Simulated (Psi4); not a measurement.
# A Psi4 job on Na2H2S2 (SMILES [Na][SH].[Na][SH])

Aim: the interaction energy of Na2H2S2.

The results are computed with Psi4 1.11.

4 further runs of the same task are left out: 1 that didn't finish, 3 set aside as unsound or not needed. Runs told in other sessions of the task aren't counted.

### 1 The structure to begin with

The species is Na2H2S2 (6 atoms), meant as a singlet with charge 0. As SMILES, `[Na][SH].[Na][SH]`.

Bond lengths: Na1–S2 2.475 Å, Na4–S5 2.475 Å, S2–H3 1.345 Å, S5–H6 1.345 Å. Angles: Na1–S2–H3 93.6°, Na4–S5–H6 93.6°.

### 2 The input as written

Input file input.in:

```
memory 1.6 GB

molecule {
  0 1
  Na     1.526470    -0.185100     0.807100
  S     -0.544430     0.700900    -0.219000
  H     -0.982030    -0.515800    -0.588100
  --
  0 1
  Na     3.650420     0.601360    -2.502360
  S      1.520870    -0.655160    -2.614920
  H      2.053700    -1.658450    -3.334360
  symmetry c1
  no_reorient
  no_com
}

set globals {
  basis cc-pVDZ
  reference rhf
  scf_type df
  freeze_core true
  max_scf_iter 100
}

energy_value = energy('sapt0')
```

Launch:

```bash
$ psi4 input.in input.out -n 1
```

input.out:

```text
Psi4 1.11 release

Error: option MAX_SCF_ITER is not contained in the list of available options.

Did you mean?

RuntimeError:
Fatal Error: MAX_SCF_ITER is not a valid option.

Printing out the relevant lines from the Psithon --> Python processed input file:
    core.IO.set_default_namespace("")
    core.set_global_option("BASIS", "cc-pVDZ")
    core.set_global_option("REFERENCE", "rhf")
    core.set_global_option("SCF_TYPE", "df")
    core.set_global_option("FREEZE_CORE", "true")
--> core.set_global_option("MAX_SCF_ITER", 100)
    energy_value = energy('sapt0')

!----------------------------------------------------------------------------------!
!                                                                                  !
! Fatal Error: MAX_SCF_ITER is not a valid option.                                 !
!                                                                                  !
!----------------------------------------------------------------------------------!

    Psi4 run time: 0:00:00.40
```

Wall time 1.3 s (1 thread of Intel Xeon Platinum 8559C (Emerald Rapids), shared host); peak memory 0.13 GiB.

### 3 What went wrong

The input was rejected.

The log says `Fatal Error: MAX_SCF_ITER is not a valid option.`. The cause is that the input text is malformed or holds a word that the program doesn't know.
